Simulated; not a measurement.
**CHF2I: atomisation energy from a Python script**

Aim: an atomisation energy, for CHF2I, run from a script.

Computed with an electronic-structure code through its Python package. Level of theory: Hartree-Fock/def2-SVP.

### Step 1. The structure

Bond lengths: F1–C2 1.389 Å, C2–F3 1.354 Å, C2–I4 2.010 Å, C2–H5 1.094 Å. Angles: F1–C2–F3 105.0°, F1–C2–I4 112.7°, F1–C2–H5 108.7°, F3–C2–I4 108.3°, F3–C2–H5 108.2°, I4–C2–H5 113.4°.

The script holds or builds the structure itself.

### Step 2. The script

chf2i_tae.py

```python
"""Energy to split CHF2I into its atoms."""

from collections import Counter

import dft as az

BASIS_SET = "def2-SVP"
FUNCTIONAL = "HF"


def energy(molecule, charge=0, unpaired=0):
    calc = molecule.calculation().basis(gaussian=BASIS_SET).functional(FUNCTIONAL)
    if charge:
        calc = calc.charge(charge)
    if unpaired:
        calc = calc.spin("collinear", total=unpaired)
    report = calc.run().report
    if report["published_state_doubts"]:
        print("  doubts:", report["published_state_doubts"])
    return report["free_energy_ev"]


def main() -> None:
    geometry_ang = [
        ("F", [0.2171, -0.5544, 1.2818]),
        ("C", [0.1436, 0.0245, 0.0216]),
        ("F", [0.5771, -0.934, -0.8304]),
        ("I", [-1.733, 0.5277, -0.4944]),
        ("H", [0.8451, 0.8625, -0.0201]),
    ]
    molecule = az.Crystal.molecule()
    for symbol, xyz in geometry_ang:
        molecule = molecule.atom(symbol, xyz)

    # Hund ground states
    unpaired = {"F": 1, "C": 2, "I": 1, "H": 1}
    counts = Counter(site.symbol for site in molecule.cartesian_sites)
    atom_energy = {s: energy(az.Crystal.molecule().atom(s, (0, 0, 0)), 0, unpaired[s]) for s in counts}
    whole = energy(molecule, 0, 0)
    for s, e in atom_energy.items():
        print(f"{s:2s} x{counts[s]}  {e:14.5f} eV")
    print(f"CHF2I: {whole:.5f} eV")
    split = sum(counts[s] * e for s, e in atom_energy.items()) - whole
    print(f"atomisation energy (no zero-point term): {23.060548 * split:.1f} kcal/mol, {split / sum(counts.values()):.3f} eV an atom")


if __name__ == "__main__":
    main()
```

### Step 3. What the engine is handed

The engine receives this input (first run):

```yaml
crystal:
  periodic: [false, false, false]
  atoms:
    - { symbol: F, position_ang: [0.0, 0.0, 0.0] }
basis:
  gaussian:
    orbitals: def2-SVP
hamiltonian:
  xc: hf
magnetization:
  spin_polarized: true
  initial_magnetization: 1.0
```

### Step 4. Running it

Run with:

```
$ python chf2i_tae.py
```

The log of the run:

```text
F  x2     -2701.65667 eV
C  x1     -1024.37889 eV
I  x1     -8072.24702 eV
H  x1       -13.58606 eV
CHF2I: -14524.17209 eV
atomisation energy (no zero-point term): 245.5 kcal/mol, 2.129 eV an atom
```

Wall time 1.1 s (1 thread of Intel Xeon 6975P-C (Granite Rapids), shared host); peak memory 0.19 GiB.

### Step 5. Inputs of later runs

The engine's inputs for some of the other runs:

Run 2, against run 1:

```diff
@@ -4 +4 @@
-    - { symbol: F, position_ang: [0.0, 0.0, 0.0] }
+    - { symbol: C, position_ang: [0.0, 0.0, 0.0] }
@@ -12 +12 @@
-  initial_magnetization: 1.0
+  initial_magnetization: 2.0
```

Run 3, against run 1:

```diff
@@ -4 +4 @@
-    - { symbol: F, position_ang: [0.0, 0.0, 0.0] }
+    - { symbol: I, position_ang: [0.0, 0.0, 0.0] }
```

Run 4, against run 1:

```diff
@@ -4 +4 @@
-    - { symbol: F, position_ang: [0.0, 0.0, 0.0] }
+    - { symbol: H, position_ang: [0.0, 0.0, 0.0] }
```

### Step 6. What each run gave

The 5 runs, in the order started:

| run | system | unpaired or total moment | energy (eV) | <S²> | SCF cycles | CPU time (s) |
| --- | --- | --- | --- | --- | --- | --- |
| 1 | F | 1 | -2701.6567 | 0.75 | 27 | 0.03 |
| 2 | C | 2 | -1024.3789 | 2.01 | 29 | 0.03 |
| 3 | I | 1 | -8072.2470 | 0.76 | 34 | 0.06 |
| 4 | H | 1 | -13.5861 | 0.75 | 8 | 0.01 |
| 5 | CHF2I | not set | -14524.1721 | 0.00 | 13 | 0.52 |

Totals carry meaning only in balanced differences at one level of theory.

### Step 7. Outcome

| quantity | value |
| --- | --- |
| atomisation energy, no zero point | 245.5 kcal/mol |
| runs compared | 5 |

Zero-point motion and spin-orbit terms of the atoms are left out, and both would lower it. 245.5 kcal/mol from the electronic energies, without the zero-point term. Caveats:
- Total energies depend on the basis set; only differences at equal settings carry meaning.
- The geometry is a force-field or estimated start, not a minimum of this method, and the basis set is short of its limit. All parts are taken at fixed geometry, without zero-point energy.
- def2 sets replace the cores of elements past krypton by effective core potentials.
- Hartree-Fock leaves correlation out, so bond, atomisation and ionisation energies come out well too low.
- The spin-orbit lowering of heavy atoms is left out.
